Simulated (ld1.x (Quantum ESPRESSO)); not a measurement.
**Potentials for Yb that differ in a few settings**

One potential is built and tested. Then a few of its settings are changed, to learn what that costs or gains.

Program: ld1.x (Quantum ESPRESSO) 7.5. Reference atom: LDA (PZ), scalar-relativistic, spherical and spin-unpolarised. All values are calculated.

## 1. The atom and the settings

The settings as typed:

```json
{
  "element": "ytterbium (Yb, Z = 70)",
  "type": "PAW",
  "frozen core": "[Kr] 4d10",
  "valence charge": "24",
  "reference configuration": "4f14 5s2 5p6 5d0 6s1 6p0 (charge +1)",
  "partial waves": "5s (bound): rcut 1.60, rcutus 1.95 bohr; 6s (bound): rcut 1.60, rcutus 1.95 bohr; 5p (bound): rcut 1.90, rcutus 2.40 bohr; 6p (bound, empty): rcut 1.90, rcutus 2.40 bohr; 5d (bound, empty): rcut 1.90, rcutus 2.45 bohr; 5d channel at 1.3 Ry: rcut 1.90, rcutus 2.45 bohr; 4f (bound): rcut 0.70, rcutus 0.80 bohr; 4f channel at 2.65 Ry: rcut 0.70, rcutus 0.80 bohr",
  "local potential": "all-electron potential smoothed inside 1.95 bohr (lloc = -1)",
  "core correction": "Bessel-smoothed model core inside 0.80 bohr",
  "augmentation charge": "PSQ, inside the norm-conserving radii"
}
```

## 2. Generation of the first potential

Contents of Yb.in:

```
 &input
   title='Yb', zed=70., rel=1, dft='PZ', iswitch=3,
   config='[Xe] 4f14 5d0 6s1 6p0',
   nld=4, rlderiv=2.65, eminld=-7.0, emaxld=5.0, deld=0.02
 /
 &inputp
   pseudotype=3, lpaw=.true., tm=.true., lloc=-1, rcloc=1.95,
   nlcc=.true., new_core_ps=.true., rcore=0.80,
   which_augfun='PSQ', rmatch_augfun_nc=.true.,
   file_pseudopw='Yb.UPF', file_wfcaegen='ae.wfc', file_wfcncgen='nc.wfc', file_beta='beta', file_chi='chi', file_wfcusgen='us.wfc'
 /
8
5S  1  0   2.00   0.00  1.60  1.95  0.0
6S  2  0   1.00   0.00  1.60  1.95  0.0
5P  2  1   6.00   0.00  1.90  2.40  0.0
6P  3  1   0.00   0.00  1.90  2.40  0.0
5D  3  2   0.00   0.00  1.90  2.45  0.0
5D  3  2   0.00   1.30  1.90  2.45  0.0
4F  4  3  14.00   0.00  0.70  0.80  0.0
4F  4  3   0.00   2.65  0.70  0.80  0.0
 &test
   configts(1)='4f14 5s2 5p6 5d0 6s1 6p0'
 /
```

Command:

```
ld1.x < Yb.in > Yb.out
```

What the program wrote to Yb.out (without the banner and most projector matrices):

```text
     Program LD1 v.7.5
     --------------------------- All-electron run ----------------------------

     Yb
     scalar relativistic calculation

     atomic number is 70.00
     dft =PZ   lsd =0 sic =0 latt =0  beta=0.20 tr2=1.0E-14
     Exchange-correlation= PZ
                           (   1   1   0   0   0   0   0)
     mesh =1269 r(mesh) =  99.63413 a.u. xmin = -7.00 dx = 0.01250
     1 Ry =  13.60569312 eV, c = 137.03599908

     n l     nl                  e(Ry)          e(Ha)          e(eV)
     1 0     1S 1( 2.00)     -4498.0279     -2249.0139    -61198.7869
     2 0     2S 1( 2.00)      -762.5762      -381.2881    -10375.3777
     2 1     2P 1( 6.00)      -672.3935      -336.1968     -9148.3802
     3 0     3S 1( 2.00)      -172.2277       -86.1139     -2343.2776
     3 1     3P 1( 6.00)      -145.0472       -72.5236     -1973.4672
     4 0     4S 1( 2.00)       -34.2384       -17.1192      -465.8368
     4 1     4P 1( 6.00)       -25.3127       -12.6564      -344.3974
     3 2     3D 1(10.00)      -111.9002       -55.9501     -1522.4793
     5 0     5S 1( 2.00)        -4.5562        -2.2781       -61.9898
     5 1     5P 1( 6.00)        -2.5324        -1.2662       -34.4550
     4 2     4D 1(10.00)       -13.5664        -6.7832      -184.5801
     4 3     4F 1(14.00)        -0.7391        -0.3695       -10.0556
     5 2     5D 1( 0.00)        -0.4959        -0.2479        -6.7468
     6 0     6S 1( 1.00)        -0.7026        -0.3513        -9.5590
     6 1     6P 1( 0.00)        -0.4169        -0.2085        -5.6724

     final scf error:  9.4E-15 reached in  34 iterations

     Etot =  -28101.858950 Ry,  -14050.929475 Ha, -382345.269056 eV

     Ekin =   30621.201117 Ry,   15310.600559 Ha,  416622.665457 eV
     Encl =  -69162.107561 Ry,  -34581.053781 Ha, -940998.411215 eV
     Eh   =   11007.034280 Ry,    5503.517140 Ha,  149758.330606 eV
     Exc  =    -567.986786 Ry,    -283.993393 Ha,   -7727.853904 eV

     normalization and overlap integrals

     s(1S/1S) =  1.000000  <r> =   0.0197  <r2> =    0.0005  r(max) =   0.0125
     s(2S/2S) =  1.000000  <r> =   0.0834  <r2> =    0.0082  r(max) =   0.0708
     s(2P/2P) =  1.000000  <r> =   0.0742  <r2> =    0.0067  r(max) =   0.0572
     s(3S/3S) =  1.000000  <r> =   0.2169  <r2> =    0.0538  r(max) =   0.1997
     s(3P/3P) =  1.000000  <r> =   0.2164  <r2> =    0.0543  r(max) =   0.1972
     s(4S/4S) =  1.000000  <r> =   0.4881  <r2> =    0.2692  r(max) =   0.4557
     s(4P/4P) =  1.000000  <r> =   0.5186  <r2> =    0.3062  r(max) =   0.4790
     s(3D/3D) =  1.000000  <r> =   0.1962  <r2> =    0.0451  r(max) =   0.1595
     s(5S/5S) =  1.000000  <r> =   1.2075  <r2> =    1.6450  r(max) =   1.0661
     s(5P/5P) =  1.000000  <r> =   1.4485  <r2> =    2.3974  r(max) =   1.2386
     s(4D/4D) =  1.000000  <r> =   0.5604  <r2> =    0.3649  r(max) =   0.4912
     s(4F/4F) =  1.000000  <r> =   0.7859  <r2> =    0.8603  r(max) =   0.4851
     s(5D/5D) =  1.000000  <r> =   2.7740  <r2> =    9.3778  r(max) =   1.9670
     s(6S/6S) =  1.000000  <r> =   3.4978  <r2> =   13.7883  r(max) =   3.0465
     s(6P/6P) =  1.000000  <r> =   4.5827  <r2> =   23.6837  r(max) =   4.0109

     ------------------------ End of All-electron run ------------------------

     --------------------- Generating PAW atomic setup --------------------

      Generating local potential from pseudized AE potential:
      Matching radius rcloc =   1.9500

      Local pseudo, rcloc= 1.967 Estimated cut-off energy=     6.23 Ry

      Computing core charge for nlcc:

       r > 0.81 : true rho core
      Core charge pseudized with two Bessel functions
      Integrated core pseudo-charge :  22.88
      Wfc-us  5S rcutus= 1.967  Estimated cut-off energy=    14.24 Ry
      Wfc-us  6S rcutus= 1.967  Estimated cut-off energy=    28.81 Ry
      Wfc-us  5P rcutus= 2.402  Estimated cut-off energy=    14.84 Ry
      Wfc-us  6P rcutus= 2.402  Estimated cut-off energy=    27.81 Ry
      Wfc-us  5D rcutus= 2.463  Estimated cut-off energy=    18.57 Ry
      Wfc-us  5D rcutus= 2.463  Estimated cut-off energy=    31.18 Ry
      Wfc-us  4F rcutus= 0.800  Estimated cut-off energy=   244.29 Ry
      Wfc-us  4F rcutus= 0.800  Estimated cut-off energy=   267.61 Ry

     Required augmentation: PSQ   radius:    2.450000

     Q pseudized with Bessel functions
     Expected ecutrho=    1318.5677 due to l1=  3   l2=  3

     Estimated PAW energy = -993.829519 Ryd

     The PAW screened D coefficients
     4.02720     2.51579     0.00000     0.00000     0.00000     0.00000
     0.00000     0.00000
     2.51579     1.16342     0.00000     0.00000     0.00000     0.00000
     0.00000     0.00000
     0.00000     0.00000    -0.62093     0.60462     0.00000     0.00000
     0.00000     0.00000
     0.00000     0.00000     0.60462     0.26594     0.00000     0.00000
     0.00000     0.00000
     0.00000     0.00000     0.00000     0.00000    -0.04324     0.03096
     0.00000     0.00000
     0.00000     0.00000     0.00000     0.00000     0.03096    -0.04169
     0.00000     0.00000
     0.00000     0.00000     0.00000     0.00000     0.00000     0.00000
   -16.95596    -9.53900
     0.00000     0.00000     0.00000     0.00000     0.00000     0.00000
    -9.53900    -5.86278

     The PAW descreened D coefficients (US)
    -0.68239    -3.17036     0.00000     0.00000     0.00000     0.00000
     0.00000     0.00000
    -3.17036    -0.89384     0.00000     0.00000     0.00000     0.00000
     0.00000     0.00000
     0.00000     0.00000     0.79868    -0.22194     0.00000     0.00000
     0.00000     0.00000
     0.00000     0.00000    -0.22194   -13.89639     0.00000     0.00000
     0.00000     0.00000
     0.00000     0.00000     0.00000     0.00000     4.89674     0.19338
     0.00000     0.00000
     0.00000     0.00000     0.00000     0.00000     0.19338    -0.00360
     0.00000     0.00000
     0.00000     0.00000     0.00000     0.00000     0.00000     0.00000
   -11.65742    -7.70417
     0.00000     0.00000     0.00000     0.00000     0.00000     0.00000
    -7.70417    -3.91570

     ------------------- End of pseudopotential generation -------------------

     [... the all-electron block is printed once more ...]


     Computing logarithmic derivative in   2.63867
     Computing logarithmic derivative in   2.63867
     Computing the partial wave expansion
     R is outside the sphere for l=    0 j= 0.00
     R is outside the sphere for l=    0 j= 0.00
     R is outside the sphere for l=    1 j= 0.00
     R is outside the sphere for l=    1 j= 0.00
     R is outside the sphere for l=    2 j= 0.00
     R is outside the sphere for l=    2 j= 0.00
     R is outside the sphere for l=    3 j= 0.00
     R is outside the sphere for l=    3 j= 0.00

     ---------------------- Testing the pseudopotential ----------------------

     Yb
     scalar relativistic calculation

     atomic number is 70.00   valence charge is 24.00
     dft = SLA  PZ   NOGX NOGC   lsd =0 sic =0 latt =0  beta=0.20 tr2=1.0E-14
     mesh =1269 r(mesh) =  99.63413 xmin = -7.00 dx = 0.01250

     n l     nl             e AE (Ry)        e PS (Ry)    De AE-PS (Ry)
     4 3     4F   1(14.00)       -0.73907       -0.73913        0.00006
     1 0     5S   1( 2.00)       -4.55617       -4.55622        0.00005
     2 1     5P   1( 6.00)       -2.53239       -2.53244        0.00005
     3 2     5D   1( 0.00)       -0.49588       -0.49590        0.00002
     2 0     6S   1( 1.00)       -0.70257       -0.70259        0.00002
     3 1     6P   1( 0.00)       -0.41691       -0.41695        0.00004

     eps = 7.6E-15  iter = 29

     Etot =  -28101.858950 Ry,  -14050.929475 Ha, -382345.269056 eV
     Etotps =  -993.829526 Ry,    -496.914763 Ha,  -13521.739547 eV

     Ekin =     894.244652 Ry,     447.122326 Ha,   12166.818314 eV
     Encl =   -1788.375167 Ry,    -894.187584 Ha,  -24332.083715 eV
     Ehrt =     468.287679 Ry,     234.143839 Ha,    6371.378447 eV
     Ecxc =    -567.986689 Ry,    -283.993345 Ha,   -7727.852592 eV
     (Ecc =     -85.923333 Ry,     -42.961667 Ha,   -1169.046502 eV)

     ---------------------- End of pseudopotential test ----------------------
```

Wall time 2.9 s (1 thread, shared host). (Generation and the later configuration tests together.)

All-electron and pseudo partial waves u(r) = r·R(r), from the program's wave files:

| r (bohr) | 6s AE | 6s PS |
| --- | --- | --- |
| 0.123 | -0.0803 | -0.1794 |
| 0.245 | 0.0031 | -0.3399 |
| 0.368 | 0.1732 | -0.4691 |
| 0.490 | 0.1017 | -0.5540 |
| 0.613 | -0.0658 | -0.5912 |
| 0.735 | -0.2050 | -0.5806 |
| 0.858 | -0.2782 | -0.5281 |
| 0.980 | -0.2864 | -0.4439 |
| 1.103 | -0.2459 | -0.3380 |
| 1.225 | -0.1744 | -0.2231 |
| 1.348 | -0.0850 | -0.1066 |
| 1.470 | 0.0103 | 0.0034 |
| 1.593 | 0.1060 | 0.1053 |
| 1.715 | 0.1959 | 0.1965 |
| 1.838 | 0.2787 | 0.2789 |
| 1.960 | 0.3515 | 0.3515 |
| 2.083 | 0.4149 | 0.4149 |
| 2.205 | 0.4679 | 0.4679 |
| 2.328 | 0.5117 | 0.5117 |
| 2.450 | 0.5463 | 0.5463 |
| 2.573 | 0.5728 | 0.5728 |
| 2.695 | 0.5918 | 0.5918 |
| 2.818 | 0.6043 | 0.6043 |
| 2.940 | 0.6108 | 0.6108 |
| 3.063 | 0.6122 | 0.6122 |
| 3.185 | 0.6091 | 0.6091 |

## 3. Testing the new file in other configurations

Contents of Yb.test.in:

```
 &input
   title='Yb', zed=70., rel=1, dft='PZ', iswitch=2,
   config='[Xe] 4f14 5d0 6s1 6p0'
 /
 &test
   file_pseudo='Yb.UPF', nconf=10,
   configts(1)='4f14 5s2 5p6 5d0 6s1 6p0',
   configts(2)='4f14 5s2 5p6 5d0 6s2 6p0',
   configts(3)='4f14 5s2 5p6 5d0 6s0 6p0',
   configts(4)='4f13 5s2 5p6 5d0 6s0 6p0',
   configts(5)='4f14 5s2 5p6 5d1 6s0 6p0',
   configts(6)='4f14 5s2 5p5 5d0 6s2 6p0',
   configts(7)='4f14 5s2 5p6 5d0 6s0 6p1',
   configts(8)='4f14 5s2 5p6 5d1 6s1 6p0',
   configts(9)='4f14 5s2 5p6 5d0 6s1 6p0', lsdts(9)=1,
   configts(10)='4f13 5s2 5p6 5d0 6s0 6p0', lsdts(10)=1
 /
```

Command:

```
ld1.x < Yb.test.in > Yb.test.out
```

Yb.test.out, the pseudopotential blocks:

```text
     ---------------------- Testing the pseudopotential ----------------------

     Yb
     scalar relativistic calculation

     atomic number is 70.00   valence charge is 24.00
     dft =SLA  PZ   NOGX NOGC   lsd =0 sic =0 latt =0  beta=0.20 tr2=1.0E-14
     mesh =1269 r(mesh) =  99.63413 xmin = -7.00 dx = 0.01250

     n l     nl             e AE (Ry)        e PS (Ry)    De AE-PS (Ry)
     4 3     4F   1(14.00)       -0.73907       -0.73913        0.00006
     1 0     5S   1( 2.00)       -4.55617       -4.55622        0.00005
     2 1     5P   1( 6.00)       -2.53239       -2.53244        0.00005
     3 2     5D   1( 0.00)       -0.49588       -0.49590        0.00002
     2 0     6S   1( 1.00)       -0.70257       -0.70259        0.00002
     3 1     6P   1( 0.00)       -0.41691       -0.41695        0.00004

     eps = 1.8E-15  iter = 28

     Etot =  -28101.858950 Ry,  -14050.929475 Ha, -382345.269056 eV
     Etotps =  -993.829524 Ry,    -496.914762 Ha,  -13521.739520 eV

     Ekin =     894.244638 Ry,     447.122319 Ha,   12166.818121 eV
     Encl =   -1788.375148 Ry,    -894.187574 Ha,  -24332.083456 eV
     Ehrt =     468.287675 Ry,     234.143838 Ha,    6371.378401 eV
     Ecxc =    -567.986689 Ry,    -283.993344 Ha,   -7727.852586 eV
     (Ecc =     -85.923333 Ry,     -42.961667 Ha,   -1169.046502 eV)

     ---------------------- End of pseudopotential test ----------------------

     ---------------------- Testing the pseudopotential ----------------------

     Yb
     scalar relativistic calculation

     atomic number is 70.00   valence charge is 24.00
     dft =SLA  PZ   NOGX NOGC   lsd =0 sic =0 latt =0  beta=0.20 tr2=1.0E-14
     mesh =1269 r(mesh) =  99.63413 xmin = -7.00 dx = 0.01250

     n l     nl             e AE (Ry)        e PS (Ry)    De AE-PS (Ry)
     4 3     4F   1(14.00)       -0.23805       -0.23857        0.00051
     1 0     5S   1( 2.00)       -4.04924       -4.04973        0.00049
     2 1     5P   1( 6.00)       -2.02692       -2.02729        0.00037
     3 2     5D   1( 0.00)       -0.06091       -0.06201        0.00110
     2 0     6S   1( 2.00)       -0.30014       -0.30023        0.00008
     3 1     6P   1( 0.00)       -0.08504       -0.08542        0.00039

     eps = 1.1E-15  iter = 24

     Etot =  -28102.355801 Ry,  -14051.177901 Ha, -382352.029062 eV
     Etotps =  -994.326598 Ry,    -497.163299 Ha,  -13528.502563 eV
     dEtot_ae =      -0.496851 Ry
     dEtot_ps =      -0.497074 Ry,   Delta E=       0.000223 Ry

     Ekin =     894.591465 Ry,     447.295732 Ha,   12171.536942 eV
     Encl =   -1800.658749 Ry,    -900.329374 Ha,  -24499.210356 eV
     Ehrt =     480.036754 Ry,     240.018377 Ha,    6531.232765 eV
     Ecxc =    -568.296069 Ry,    -284.148034 Ha,   -7732.061915 eV
     (Ecc =     -85.923333 Ry,     -42.961667 Ha,   -1169.046502 eV)

     ---------------------- End of pseudopotential test ----------------------

     ---------------------- Testing the pseudopotential ----------------------

     Yb
     scalar relativistic calculation

     atomic number is 70.00   valence charge is 24.00
     dft =SLA  PZ   NOGX NOGC   lsd =0 sic =0 latt =0  beta=0.20 tr2=1.0E-14
     mesh =1269 r(mesh) =  99.63413 xmin = -7.00 dx = 0.01250

     n l     nl             e AE (Ry)        e PS (Ry)    De AE-PS (Ry)
     4 3     4F   1(14.00)       -1.31992       -1.32516        0.00524  !
     1 0     5S   1( 2.00)       -5.14544       -5.14888        0.00345
     2 1     5P   1( 6.00)       -3.11752       -3.12011        0.00258
     3 2     5D   1( 0.00)       -0.99739       -0.99816        0.00077
     2 0     6S   1( 0.00)       -1.12182       -1.12199        0.00017
     3 1     6P   1( 0.00)       -0.75666       -0.76052        0.00386

     eps = 2.8E-15  iter = 24

     Etot =  -28100.943053 Ry,  -14050.471527 Ha, -382332.807649 eV
     Etotps =  -992.913176 Ry,    -496.456588 Ha,  -13509.271965 eV
     dEtot_ae =       0.915897 Ry
     dEtot_ps =       0.916348 Ry,   Delta E=      -0.000452 Ry

     Ekin =     892.852199 Ry,     446.426099 Ha,   12147.873017 eV
     Encl =   -1773.162875 Ry,    -886.581438 Ha,  -24125.109937 eV
     Ehrt =     455.054593 Ry,     227.527296 Ha,    6191.333143 eV
     Ecxc =    -567.657092 Ry,    -283.828546 Ha,   -7723.368188 eV
     (Ecc =     -85.923333 Ry,     -42.961667 Ha,   -1169.046502 eV)

     ---------------------- End of pseudopotential test ----------------------
```

7 tests gave no usable energy difference (4f13 5s2 5p6 5d0 6s0 6p0; 4f14 5s2 5p6 5d1 6s0 6p0; 4f14 5s2 5p5 5d0 6s2 6p0; 4f14 5s2 5p6 5d0 6s0 6p1; others); the test run stopped with "negative rho".

Excitation and ionisation energies from 4f14 5s2 5p6 5d0 6s1 6p0, with the error of the potential.

| valence configuration | charge | ΔE all-electron (eV) | error AE − PS (meV) |
| --- | --- | --- | --- |
| 4f14 5s2 5p6 5d0 6s2 6p0 | 0 | -6.760 | +3.0 |
| 4f14 5s2 5p6 5d0 6s0 6p0 | +2 | 12.461 | -6.1 |

## 4. Logarithmic derivatives

Taken from the files of the generation run. The phase is arctan(r·u′/u) with u = r·R, unwrapped, with energies in Ry. A pole is an energy at which the radial function vanishes at the test radius. The pseudo phase is shifted by a multiple of π to meet the all-electron one at the reference energy. Levels narrower than the energy grid can be missing from the poles. Left out: p, d, where the overlap operator is not positive , so their phases aren't trusted. The last column is the largest difference on the grid between −1 and +1 Ry.

```tsv
channel	radius (bohr)	reference (Ry)	poles AE	poles PS	window around the reference with phases within 0.05 rad (Ry)	largest difference near zero (rad)
s	2.64	-0.70	-4.49, 2.75	-4.49, 2.78	the whole range	0.001
f	2.64	-0.74	-0.70, 3.94	-0.70, 3.94	the whole range	0.004
```

Phases (rad) along the scan:

| E (Ry) | f AE | f PS | s AE | s PS |
| --- | --- | --- | --- | --- |
| -7.00 | 1.431 | 1.431 | 1.404 | 1.404 |
| -6.48 | 1.426 | 1.426 | 1.394 | 1.394 |
| -5.96 | 1.421 | 1.421 | 1.380 | 1.380 |
| -5.44 | 1.414 | 1.414 | 1.358 | 1.358 |
| -4.92 | 1.407 | 1.407 | 1.294 | 1.294 |
| -4.40 | 1.398 | 1.398 | -1.662 | -1.662 |
| -3.88 | 1.388 | 1.388 | -1.764 | -1.764 |
| -3.36 | 1.376 | 1.376 | -1.802 | -1.802 |
| -2.84 | 1.361 | 1.361 | -1.841 | -1.841 |
| -2.32 | 1.342 | 1.342 | -1.892 | -1.892 |
| -1.80 | 1.316 | 1.316 | -1.971 | -1.970 |
| -1.28 | 1.271 | 1.271 | -2.114 | -2.114 |
| -0.76 | -0.321 | -0.325 | -2.449 | -2.449 |
| -0.24 | -1.899 | -1.899 | -3.316 | -3.316 |
| 0.28 | -2.016 | -2.016 | -4.117 | -4.116 |
| 0.80 | -2.234 | -2.233 | -4.418 | -4.417 |
| 1.32 | -2.832 | -2.831 | -4.553 | -4.552 |
| 1.84 | -3.893 | -3.892 | -4.630 | -4.628 |
| 2.36 | -4.366 | -4.366 | -4.681 | -4.680 |
| 2.88 | -4.548 | -4.548 | -4.721 | -4.719 |
| 3.40 | -4.645 | -4.645 | -4.756 | -4.753 |
| 3.92 | -4.710 | -4.710 | -4.789 | -4.784 |
| 4.44 | -4.764 | -4.763 | -4.824 | -4.817 |
| 4.96 | -4.817 | -4.816 | -4.866 | -4.854 |

## 5. Cutoff and ghost test in a Bessel basis

A separate test, outside the generator: the pseudo-atom's Hamiltonian at the reference potential is diagonalised in spherical Bessel functions j_l(qr) that vanish at 20 bohr, with q² up to the cutoff.

No cutoffs are read. The overlap operator is not positive in p, d (lowest eigenvalue -3.540), so the test is not defined there. The ghost test is not conclusive.

(Part 1 of 2 ends here.)
